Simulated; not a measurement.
# CoF4: a trial structure relaxed, part 2 of 2

Where does CoF4 go from the start given, random cell with space group C222 (No. 21)?

DFT PBE, scalar-relativistic, plane waves, PAW. The steps go on from the part before.

**3. Full relaxation**

input.yaml

```yaml
crystal:
  lattice:
    - [2.5277898977, -4.2304855279, 0.0]
    - [2.5277898977, 4.2304855279, 0.0]
    - [0.0, 0.0, 5.7104745484]
  atoms:
    - { symbol: Co, position: [0.0, 0.0, 0.5], spin: 2.17 }
    - { symbol: F, position: [0.8564012237, 0.1435987763, 0.2875741958], spin: 0.2 }
    - { symbol: F, position: [0.1435987763, 0.8564012237, 0.2875741958], spin: 0.2 }
    - { symbol: F, position: [0.8564012237, 0.1435987763, 0.7124258042], spin: 0.2 }
    - { symbol: F, position: [0.1435987763, 0.8564012237, 0.7124258042], spin: 0.2 }
basis:
  ecutwfc: 420
kpoints:
  mp_grid: { grid: [6, 6, 6] }
hamiltonian:
  xc: pbe
scf:
  occupations: { method: gaussian, width: 0.02 }
output:
  forces: true
  stress: true
  eigenvalues: true
  populations: true
  write_density: true
  write_potential: true
  elf: true
  volumetric_format: npy
magnetization:
  spin_polarized: true
relax:
  adjacent_minimum: "off"
  f_tol: 0.01
  max_steps: 80
  cell: { stress_tol: 0.05 }
```

On the command line:

```console
$ dft run input.yaml --threads 1 --pin off --max-ram 2560MiB --backend cpu --events-out ev --progress --plain --runs-dir out
```

Standard output:

```text
Warning: RAYON_NUM_THREADS=1 ignored (pool sized by the plan → 1); use --threads N
Engine: dft, aarch64-unknown-linux-gnu
Pseudopotentials: kind: paw
Pseudopotential: Co, paw, valence charge 17, recommended cutoff 420 eV (normal), Co.paw
Pseudopotential: F, paw, valence charge 7, recommended cutoff 420 eV (normal), F.paw
Functional definition: PBE
  parameter kappa = 0.804
  parameter beta = 0.06672455060314922
  exchange = pbe_x(kappa = kappa, mu = beta*pi^2/3)
  correlation = pbe_c(beta = beta)
Crystal: 5 atoms, lattice volume = 122.133 Å³
Basis set: ecut = 420 eV, 2397 PW (Γ), exchange–correlation on 72×72×80 points (8 copies of the dense FFT grid, shifted against one another)
Bands: 29, of which v1, the nominal top of the filled ones, is band 23 counted from 1 (22 counted from 0)
Symmetry: 8 space group operations
Space group: Cmmm (ITA 65), of the structure as read, at distance tolerance 5.0e-5 Å
Magnetic group: BNS 65.481 (UNI 579), of the structure as read, at distance tolerance 5.0e-5 Å
k-points: 52 of 216
Non-local potential: Co, projectors of the file, l = 0: 3, l = 1: 2, l = 2: 3, l = 3: 1
Non-local potential: F, projectors of the file, l = 0: 2, l = 1: 2, l = 2: 1
PAW form: soft (Blöchl's): semilocal exchange-correlation on the pseudo side does not see the compensation charge
PAW one-centre angular grid: Co, 590 points (default); XC on 64 Gauss nodes
PAW one-centre angular grid: F, 110 points (default); XC on 64 Gauss nodes
Initial density: superposition of atomic densities (chi_scale 0.1, normalization cell, long waves kept (reshape's long-wave potential 0.44 eV rms))
Starting moments: Σ|m| = 2.97 μB on 5 of 5 sites
Initial wavefunctions: pseudopotential atomic-orbital guess
Functional: x = pbe(κ = 0.804, μ = 0.2195149727645171), c = pbe(β = 0.06672455060314922)
SCF iter   1: F=—  HF=-8359.128535 eV  |F-HF|=—  |Δ(HF+E_count)|=         —  Δρ=1.61e-1 (↑9.65e-2 ↓1.61e-1)  dr2=6.82e1  dr2_m=1.77e0  M=3.000 μB ∫|m|=3.071 μB  β_m=0.30  ethr=3.10e-3  ⟨swp⟩=6.1  Hψ=14350  notcnv=0
Mixer restart at iter 1: flushing history
preconditioner: auto → none  [metal: Δε(μ)=0.001 eV  Ē_g=13.134 eV  σ=0.020 eV  W_gap=0.02  n_scr=22 (ndim 8)  ℏωp=20.4 eV  f_vac=0.462  D(μ)=16.88/eV (n_scr^D=238)  sad-step TF]
SCF iter   2: F=—  HF=-8355.225208 eV  |F-HF|=—  |Δ(HF+E_count)|=    3.90e0  Δρ=3.57e-2 (↑3.05e-2 ↓3.57e-2)  dr2=6.24e0  dr2_m=2.50e-1  M=3.000 μB ∫|m|=3.079 μB  β_m=0.33  ethr=3.10e-3  ⟨swp⟩=3.6  Hψ=8711  notcnv=0  defer=149
preconditioner: auto → Resta (q_TF=auto, 2.310 Å⁻¹)  ε∞=3.4  [insulator: Δε(μ)=0.490 eV  Ē_g=13.328 eV  σ=0.020 eV  W_gap=1.00  n_scr=22 (ndim 8)  ℏωp=20.4 eV  f_vac=0.453  D(μ)=0.00/eV (n_scr^D=0)  ε∞_Penn≈3.4]
spin=Collinear: Resta preconditioning applied to the charge; magnetization (m = ρ↑ − ρ↓) channel mixes plain (no charge-response kernel on spin).
SCF iter   3: F=—  HF=-8354.573344 eV  |F-HF|=—  |Δ(HF+E_count)|=   6.52e-1  Δρ=2.52e-2 (↑2.03e-2 ↓2.52e-2)  dr2=1.45e0  dr2_m=1.33e-1  M=3.000 μB ∫|m|=3.085 μB  β_m=0.58  ethr=3.10e-3  ⟨swp⟩=3.0  Hψ=5506  notcnv=0  defer=253
SCF iter   4: F=—  HF=-8355.423643 eV  |F-HF|=—  |Δ(HF+E_count)|=   8.50e-1  Δρ=3.30e-2 (↑1.03e-2 ↓3.30e-2)  dr2=1.27e0  dr2_m=1.73e-1  M=3.000 μB ∫|m|=3.100 μB  β_m=0.79  ethr=3.10e-3  ⟨swp⟩=2.8  Hψ=6343  notcnv=0  defer=259
SCF iter   5: F=—  HF=-8355.805933 eV  |F-HF|=—  |Δ(HF+E_count)|=   3.82e-1  Δρ=1.38e-2 (↑5.13e-3 ↓1.38e-2)  dr2=2.11e-1  dr2_m=5.82e-2  M=3.000 μB ∫|m|=3.108 μB  β_m=0.80  ethr=2.82e-3  ⟨swp⟩=2.2  Hψ=6623  notcnv=0  defer=258
SCF iter   6: F=—  HF=-8355.819537 eV  |F-HF|=—  |Δ(HF+E_count)|=         —  Δρ=3.28e-3 (↑3.28e-3 ↓2.37e-3)  dr2=5.00e-3  dr2_m=6.88e-3  M=3.000 μB ∫|m|=3.121 μB  β_m=0.80  ethr=4.69e-4  ⟨swp⟩=2.4  Hψ=5798  notcnv=0  defer=259
Mixer restart at iter 6: flushing history
SCF iter   7: F=—  HF=-8355.820495 eV  |F-HF|=—  |Δ(HF+E_count)|=   9.58e-4  Δρ=1.47e-3 (↑1.47e-3 ↓9.40e-4)  dr2=4.30e-3  dr2_m=1.58e-4  M=3.000 μB ∫|m|=3.122 μB  β_m=0.87  ethr=1.11e-5  ⟨swp⟩=2.0  Hψ=5935  notcnv=0  defer=259
SCF iter   8: F=—  HF=-8355.821288 eV  |F-HF|=—  |Δ(HF+E_count)|=   7.94e-4  Δρ=1.67e-3 (↑1.09e-3 ↓1.67e-3)  dr2=5.10e-3  dr2_m=1.30e-4  M=3.000 μB ∫|m|=3.124 μB  β_m=0.66  ethr=9.54e-6  ⟨swp⟩=2.4  Hψ=5817  notcnv=0  defer=259
SCF iter   9: F=—  HF=-8355.820138 eV  |F-HF|=—  |Δ(HF+E_count)|=   1.15e-3  Δρ=3.95e-4 (↑2.61e-4 ↓3.95e-4)  dr2=4.21e-4  dr2_m=9.91e-6  M=3.000 μB ∫|m|=3.124 μB  β_m=0.60  ethr=9.54e-6  ⟨swp⟩=2.0  Hψ=5773  notcnv=0  defer=259
SCF iter  10: F=—  HF=-8355.820122 eV  |F-HF|=—  |Δ(HF+E_count)|=   1.58e-5  Δρ=9.06e-5 (↑4.95e-5 ↓9.06e-5)  dr2=4.17e-5  dr2_m=1.77e-6  M=3.000 μB ∫|m|=3.124 μB  β_m=0.80  ethr=9.35e-7  ⟨swp⟩=2.2  Hψ=4460  notcnv=0  defer=259
SCF iter  11: F=—  HF=-8355.820102 eV  |F-HF|=—  |Δ(HF+E_count)|=   2.02e-5  Δρ=7.95e-5 (↑3.92e-5 ↓7.95e-5)  dr2=1.44e-5  dr2_m=5.70e-7  M=3.000 μB ∫|m|=3.124 μB  β_m=0.90  ethr=9.27e-8  ⟨swp⟩=2.0  Hψ=4588  notcnv=0  defer=259
SCF iter  12: F=—  HF=-8355.820098 eV  |F-HF|=—  |Δ(HF+E_count)|=   3.64e-6  Δρ=1.76e-5 (↑4.51e-6 ↓1.76e-5)  dr2=4.65e-7  dr2_m=9.64e-8  M=3.000 μB ∫|m|=3.124 μB  β_m=0.95  ethr=3.19e-8  ⟨swp⟩=2.2  Hψ=3887  notcnv=0  defer=259
SCF iter  13: F=—  HF=-8355.820098 eV  |F-HF|=—  |Δ(HF+E_count)|=   1.36e-7  Δρ=3.25e-6 (↑1.98e-6 ↓3.25e-6)  dr2=3.42e-8  dr2_m=6.71e-10  M=3.000 μB ∫|m|=3.124 μB  β_m=0.97  ethr=1.03e-9  ⟨swp⟩=2.2  Hψ=4459  notcnv=0  defer=259
SCF iter  14: F=-8355.820098 eV  HF=-8355.820098 eV  |F-HF|=4.79e-8  |Δ(HF+E_count)|=   1.36e-8  Δρ=6.04e-6 (↑1.25e-6 ↓6.04e-6)  dr2=5.57e-8  dr2_m=6.86e-9  M=3.000 μB ∫|m|=3.124 μB  ethr=7.60e-11  ⟨swp⟩=12.4  Hψ=21557  notcnv=0
SCF 1 converged in 14 iterations: F = -8355.820098 eV  dr2 = 5.57e-8
relax step   1: F+E_penalty+E_count = -8355.82009829 eV  Δ(F+E_penalty+E_count) = +0.000e0 eV  max|allowed force component| = 4.022e-3 eV/Å  Δτ_max = 0.0000 Å  P = +0.138 GPa  Ω = 122.133 Å³  (14 SCF iters, dr2 threshold 1.00e-7 eV, accepted)
[... from here on, the SCF cycles and remarks between the steps are left out, and one step in 5 is shown ...]
relax step   2: F+E_penalty+E_count = -8355.81802475 eV  Δ(F+E_penalty+E_count) = +2.074e-3 eV  max|allowed force component| = 3.501e-3 eV/Å  Δτ_max = 0.0010 Å  P = +0.043 GPa  Ω = 123.520 Å³  energy of the carried Pulay correction = -4.045e-3 eV  (8 SCF iters, dr2 threshold 2.77e-7 eV, accepted)
relax step   5: F+E_penalty+E_count = -8355.81926027 eV  Δ(F+E_penalty+E_count) = -1.793e-3 eV  max|allowed force component| = 7.356e-4 eV/Å  Δτ_max = 0.0056 Å  P = +0.003 GPa  Ω = 123.464 Å³  energy of the carried Pulay correction = -4.070e-3 eV  (10 SCF iters, accepted)
relax step  10: F+E_penalty+E_count = -8355.82289094 eV  Δ(F+E_penalty+E_count) = +1.068e-3 eV  max|allowed force component| = 2.494e-3 eV/Å  Δτ_max = 0.0021 Å  P = +0.007 GPa  Ω = 125.312 Å³  energy of the carried Pulay correction = -5.919e-3 eV  (11 SCF iters, accepted)
relax step  15: F+E_penalty+E_count = -8355.82895764 eV  Δ(F+E_penalty+E_count) = -1.625e-3 eV  max|allowed force component| = 8.558e-4 eV/Å  Δτ_max = 0.0020 Å  P = -0.001 GPa  Ω = 127.767 Å³  energy of the carried Pulay correction = -4.650e-3 eV  (8 SCF iters, dr2 threshold 8.19e-9 eV, accepted)
relax step  20: F+E_penalty+E_count = -8355.83517952 eV  Δ(F+E_penalty+E_count) = +9.935e-5 eV  max|allowed force component| = 6.037e-4 eV/Å  Δτ_max = 0.0040 Å  P = -0.004 GPa  Ω = 128.570 Å³  energy of the carried Pulay correction = -2.544e-3 eV  (9 SCF iters, accepted)
relax step  25: F+E_penalty+E_count = -8355.84479661 eV  Δ(F+E_penalty+E_count) = +1.946e-4 eV  max|allowed force component| = 3.352e-3 eV/Å  Δτ_max = 0.0004 Å  P = +0.014 GPa  Ω = 128.130 Å³  energy of the carried Pulay correction = +4.541e-4 eV  (7 SCF iters, dr2 threshold 4.08e-8 eV, accepted)
relax step  30: F+E_penalty+E_count = -8355.85029449 eV  Δ(F+E_penalty+E_count) = -2.052e-3 eV  max|allowed force component| = 9.975e-3 eV/Å  Δτ_max = 0.0203 Å  P = +0.037 GPa  Ω = 127.567 Å³  energy of the carried Pulay correction = +9.676e-4 eV  (7 SCF iters, dr2 threshold 3.20e-8 eV, accepted)
relax step  35: F+E_penalty+E_count = -8355.85306495 eV  Δ(F+E_penalty+E_count) = -1.531e-3 eV  max|allowed force component| = 6.710e-3 eV/Å  Δτ_max = 0.0171 Å  P = +0.016 GPa  Ω = 127.155 Å³  energy of the carried Pulay correction = +7.855e-4 eV  (8 SCF iters, dr2 threshold 1.62e-8 eV, accepted)
relax step  40: F+E_penalty+E_count = -8355.85504349 eV  Δ(F+E_penalty+E_count) = +9.238e-4 eV  max|allowed force component| = 6.542e-3 eV/Å  Δτ_max = 0.0000 Å  P = +0.007 GPa  Ω = 126.247 Å³  stress off target by 3.97e-2 GPa  SCF on the basis re-selected at this cell (its energy is not comparable with the rows above)  (10 SCF iters)
[... 1 line left out ...]
WARN: The output density's exchange-correlation potential varies sharply where the density is thin. Do not read a vacuum level from v_tot or v_xc, or from such a field of the output density. On a cell that repeats whose density bears no net charge and no dipole along the vacuum's axis use v_es (v_loc + v_h of the components); under efield.dipole_correction with no amplitude use v_es + v_field, which holds any external_charges[].barrier, or the levels of the report's work_function block, which leave it out; under a non-zero efield.amplitude the vacuum is tilted and has no level; on a cell that repeats and bears such a dipole with no correction it is tilted too, and efield.dipole_correction with no amplitude gives each side of its ramp a level where efield: is served; in a cell that repeats whose density bears a net charge (total_charge, or a fill off its count) it is curved and has none; of a slab under crystal.periodic whose density bears no net charge use v_es, which has a level on each side, short of where the two are joined; of another it falls or rises all the way out and has none; of a slab beside external_charges read slab_vacuum_level instead, which it has where they leave it neutral. The grid or the basis barely resolves most such structure, and the values can differ between equally converged runs; as a rule a tighter scf.convergence.dr2_threshold does not remove it. Where the density itself ripples (under the LDA too) a higher basis.ecutwfc lessens it. The files hold the spikes' plane waves up to the density's cutoff. Files: v_tot_of_output_density and the like, and their columns of v_z.tsv (output.write_potential); v_xc_of_output_density and the like, and their columns of v_comp_z.tsv (output.write_potential_components). Measured: with its Gaussian average of σ = 0.25 Å subtracted twice, the exchange-correlation potential is over 0.1 eV at 962 of the grid points where the equally averaged density (valence and model cores) is under 1e-3 e/Å³, and 2.53 eV at the most among them, at an averaged density of 1.9e-4 e/Å³. The input density's (outcome.potential() and, of a run that writes arrays, v_tot and v_xc) is over 0.1 eV, so measured, at 962 points of its own thin density, 2.53 eV at the most. See output.write_potential in the manual, Limitations
SCF converged after 10 iterations
Magnetization: 3.0000 μB (24.0000 up, 21.0000 down)
Absolute magnetization: 3.1273 μB (∫|ρ↑−ρ↓|, with the PAW one-centre terms)
Spin contamination: 0.0133 ħ² per cell (⟨S²⟩ above its minimum at these occupations)
Per-site moments (μB) at R_I (Å): [(1.976318585547026, 0.7085553416659648), (0.1816262610900552, 0.7085553416659649), (0.181626261090055, 0.7085553416659649), (0.18162626109005506, 0.7085553416659648), (0.18162626109005497, 0.7085553416659648)]
Free energy (F): -8355.855043 eV
Harris-Foulkes:  -8355.855043 eV  (|F-HF|=3.64e-12)
Internal energy: -8355.855043 eV  (E = F + TS)
E sigma→0 (E₀):  -8355.855043 eV
Fermi energy:    -3.403970 eV
--- Per-component energies (eV) ---
  E_band       = -964.300011
  E_kinetic    = 1260.553709
  E_local      = -9782.699164  (includes V_loc(G=0)·N_el)
  E_nonlocal   = 736.177233
  E_hartree    = 4077.938922
  E_xc         = -471.951621
  E_vxc        = -605.750310  (∫ρ·V_xc dr)
  E_paw        = -2303.611614  (= ΣΔE_a)
  E_vpaw       = -728.467629  (= ΣTr[D̂ρ^β])
  E_aug_tail   = 0.008312  (compensation charges beyond the density's cutoff)
  E_ewald      = -1872.270820
  E_smearing   = -0.000000  (= −TS)
  E_closure    = 0.000000  (closes the sum)
  Σ components = -8355.855043   (vs F -8355.855043, Δ=0.00e0)
--- Forces (eV/Å), atoms counted from 1 ---
  atom   1  Co     0.00000000     0.00000000     0.00000000
  atom   2  F      0.00000000     0.00654152    -0.00324806
  atom   3  F      0.00000000    -0.00654152    -0.00324806
  atom   4  F      0.00000000     0.00654152     0.00324806
  atom   5  F      0.00000000    -0.00654152     0.00324806
  max |Σ_I F_I| component: 1.73e-18 eV/Å
--- Stress (GPa, compression-positive) ---
        0.039671       0.000000       0.000000
        0.000000      -0.033166       0.000000
        0.000000       0.000000       0.013395
  P = ⅓ Tr σ = 0.0066 GPa (0.066 kbar)
--- Band table (eV; the first three rows and the last of 104) ---
[... 4 lines left out ...]
--- Relaxed structure (28 steps of the walk, 26 accepted, 12 SCFs on fresh bases) ---
  F+E_penalty+E_count = -8355.85504349 eV   max|allowed force component| = 6.542e-3 eV/Å   (the final SCF, on the basis selected at the relaxed cell)
  cell:  # Å, volume = 126.2470 Å³
    - [3.029226466662709, -3.6222447694216253, 0.0]
    - [3.029226466662709, 3.6222447694216253, 0.0]
    - [0.0, 0.0, 5.75283156294805]
  atoms:
    - { symbol: Co, position: [2.1271501751470828e-19, -2.1271501751470842e-19, 0.5] }
    - { symbol: F, position: [0.832009843858291, 0.16799015614170892, 0.2892862018022035] }
    - { symbol: F, position: [0.16799015614170892, 0.832009843858291, 0.2892862018022035] }
    - { symbol: F, position: [0.832009843858291, 0.16799015614170892, 0.7107137981977965] }
    - { symbol: F, position: [0.16799015614170892, 0.832009843858291, 0.7107137981977965] }
--- Löwdin populations: 5 sites ---
  site symbol       q [e]    m [muB]
     0     Co     15.4505     2.0496
     1      F      7.3526     0.2342
     2      F      7.3526     0.2342
     3      F      7.3526     0.2342
     4      F      7.3526     0.2342
  spilling = 0.003090 (of n_electrons = 45.000000)
```

Run time: 18 min. Hardware: 1 thread of Arm Neoverse V1, shared host; peak memory 0.64 GiB.

The steps of the relaxation:

```csv
step,energy from step 1 (eV/cell),largest force component (eV/Å),pressure (GPa),volume (Å³)
1,0.0000,0.0040,0.14,122.13
2,0.0021,0.0035,0.04,123.52
3,0.0039,0.0028,-0.05,124.48
4,0.0026,0.0017,-0.03,124.07
5,0.0008,0.0007,0.00,123.46
6,-0.0057,0.0008,0.10,123.46
7,-0.0062,0.0054,0.07,124.13
8,-0.0039,0.0013,0.03,124.96
9,-0.0019,0.0587,-0.21,125.46
10,-0.0028,0.0025,0.01,125.31
11,0.0003,0.0022,-0.01,126.28
12,-0.0111,0.0018,0.06,126.28
13,-0.0109,0.0116,0.07,126.99
14,-0.0072,0.0003,-0.02,128.24
15,-0.0089,0.0009,0.00,127.77
16,-0.0156,0.0010,0.04,127.77
17,-0.0156,0.0023,0.02,128.31
18,-0.0140,0.0521,-0.03,128.55
19,-0.0152,0.0011,0.01,128.53
20,-0.0151,0.0006,0.00,128.57
21,-0.0193,0.0006,0.03,128.57
22,-0.0214,0.0082,0.03,128.38
23,-0.0226,0.0082,0.05,128.38
24,-0.0249,0.0190,0.07,128.04
25,-0.0247,0.0034,0.01,128.13
26,-0.0256,0.0033,0.02,128.13
27,-0.0267,0.0015,0.01,128.06
28,-0.0270,0.0021,0.00,128.00
29,-0.0281,0.0021,0.01,128.00
30,-0.0302,0.0100,0.04,127.57
31,-0.0299,0.0067,-0.02,127.66
32,-0.0300,0.0068,-0.02,127.66
33,-0.0312,0.0017,0.00,127.50
34,-0.0314,0.0016,0.00,127.50
35,-0.0330,0.0067,0.02,127.15
36,-0.0329,0.0066,0.01,127.15
37,-0.0345,0.0074,0.02,126.73
38,-0.0342,0.0073,0.01,126.73
39,-0.0359,0.0066,0.01,126.25
40,-0.0349,0.0065,0.01,126.25
```

Step 1 is the start. Steps 6, 12, 16, 21, 23, 26, 29, 32 and more each repeat the geometry before them on a plane-wave basis chosen anew, so the energy can jump there without any move. Steps 9, 18 were tried and not accepted. The walk judges its steps with a correction for the finite basis (Pulay term) that this column leaves out, so accepted steps can climb here and lower ones be refused.

Lengths and angles in the start's conventional setting:

|  | before | after | change |
| --- | --- | --- | --- |
| a (Å) | 5.056 | 6.058 | +19.8 % |
| b (Å) | 8.461 | 7.244 | -14.4 % |
| c (Å) | 5.710 | 5.753 | +0.7 % |
| volume (Å³/atom) | 24.43 | 25.25 | +3.4 % |
| shortest distance (Å) | 1.717 | 1.718 | 0.0 % |
| space group (0.01 Å) | Cmmm | Cmmm | same |

The run keeps the 8 symmetry operations of the start, so it could not have lowered the symmetry.

Site by site:

```csv
atom,moment in the atom's sphere (μB),Löwdin electrons
Co1,1.98,15.45
F2,0.18,7.35
F3,0.18,7.35
F4,0.18,7.35
F5,0.18,7.35
```

The maps below are laid out on this run's own conventional cell (a, b, c = 6.058, 7.244, 5.753 Å).

Density in a lattice plane of the grid's cell (edges 7.24 and 5.75 Å, at 0.000 of the third edge), which holds Co and F.

Values in e/Å³, 10 rows by 12 columns:
```
-0.01  0.06  0.11  0.05  0.01  0.00  0.00  0.00  0.01  0.05  0.11  0.06
 0.12  0.63  3.30  0.61  0.04  0.00  0.00  0.00  0.04  0.61  3.30  0.63
 0.23  1.93 13.62  1.99  0.07  0.00  0.00  0.00  0.07  1.99 13.62  1.93
 4.27  1.20  1.71  0.43  0.03  0.00  0.00  0.00  0.03  0.43  1.71  1.20
51.03  3.54  0.24  0.07  0.01  0.00  0.00  0.00  0.01  0.07  0.24  3.54
 4.27  1.20  1.71  0.43  0.03  0.00  0.00  0.00  0.03  0.43  1.71  1.20
 0.23  1.93 13.62  1.99  0.07  0.00  0.00  0.00  0.07  1.99 13.62  1.93
 0.12  0.63  3.30  0.61  0.04  0.00  0.00  0.00  0.04  0.61  3.30  0.63
-0.01  0.06  0.11  0.05  0.01  0.00  0.00  0.00  0.01  0.05  0.11  0.06
 0.04  0.01  0.01  0.01  0.00  0.00  0.00  0.00  0.00  0.01  0.01  0.01
```
Columns run along the first of these edges and rows up along the second, over one cell in 12 and 10 even steps from the bottom left corner. Atoms in the plane (fractional): Co at (0.00, 0.50), F at (0.17, 0.29), F at (0.83, 0.29), F at (0.17, 0.71), F at (0.83, 0.71).

ELF in the same plane.

Ten even steps from '0' (0.00) to '9' (0.98):
```
000111000000000000011100
014665320000000002356641
027888642000000024688872
038767863100000136876783
037647863100000136874673
213778752000000025787731
862244310000000001344226
994100000000000000000149
862244310000000001344226
213778752000000025787731
037647863100000136874673
038767863100000136876783
027888642000000024688872
014665320000000002356641
000111000000000000011100
000000000000000000000000
```
Columns run along the first of these edges and rows up along the second, over one cell in 24 and 16 even steps from the bottom left corner. Atoms in the plane (fractional): Co at (0.00, 0.50), F at (0.17, 0.29), F at (0.83, 0.29), F at (0.17, 0.71), F at (0.83, 0.71).

Both are smooth fields of the valence electrons: close to the nuclei they are not physical.

Spin density (up less down) in a lattice plane of the grid's cell (edges 7.24 and 5.75 Å, at 0.000 of the third edge), which holds Co and F.

Values in e/Å³, 10 rows by 12 columns:
```
 0.00  0.00  0.00  0.00  0.00  0.00  0.00  0.00  0.00  0.00  0.00  0.00
 0.01  0.02  0.06 -0.01  0.00  0.00  0.00  0.00  0.00 -0.01  0.06  0.02
 0.00  0.00  0.43  0.04  0.00  0.00  0.00  0.00  0.00  0.04  0.43  0.00
 0.67  0.00  0.01  0.01  0.00  0.00  0.00  0.00  0.00  0.01  0.01  0.00
 8.73  0.57  0.00  0.00  0.00  0.00  0.00  0.00  0.00  0.00  0.00  0.57
 0.67  0.00  0.01  0.01  0.00  0.00  0.00  0.00  0.00  0.01  0.01  0.00
 0.00  0.00  0.43  0.04  0.00  0.00  0.00  0.00  0.00  0.04  0.43  0.00
 0.01  0.02  0.06 -0.01  0.00  0.00  0.00  0.00  0.00 -0.01  0.06  0.02
 0.00  0.00  0.00  0.00  0.00  0.00  0.00  0.00  0.00  0.00  0.00  0.00
 0.01  0.00  0.00  0.00  0.00  0.00  0.00  0.00  0.00  0.00  0.00  0.00
```
Columns run along the first of these edges and rows up along the second, over one cell in 12 and 10 even steps from the bottom left corner. Atoms in the plane (fractional): Co at (0.00, 0.50), F at (0.17, 0.29), F at (0.83, 0.29), F at (0.17, 0.71), F at (0.83, 0.71).

Maxima of ELF outside the ion cores: 0.84 beside F, off the lines to its neighbours, 0.6 Å from F.

**4. Results**

The summary covers parts 1 to 2. Changes of volume or cell count from the first structure of part 1.

Formation energies count from the elements, computed with the same settings in runs not shown here.

```
                          quantity                                                                      value
               cell (conventional)  a = 6.058 Å, b = 7.244 Å, c = 5.753 Å, α = 90.00°, β = 90.00°, γ = 90.00°
                       space group                                                              Cmmm (No. 65)
                            volume                                                              25.25 Å³/atom
                   gap on the mesh                                                                    0.97 eV
formation energy from the elements                                                             -1.466 eV/atom
                    largest moment                                                                    1.98 μB
```

In words: The structure ended in another space group than at the start: C222 to Cmmm. With -1.47 eV/atom it lies under the elements, which doesn't yet make it stable against other compounds of them.

These are semilocal Kohn-Sham gaps, which aren't the measured quantity. Such gaps usually fall short of the measured ones.
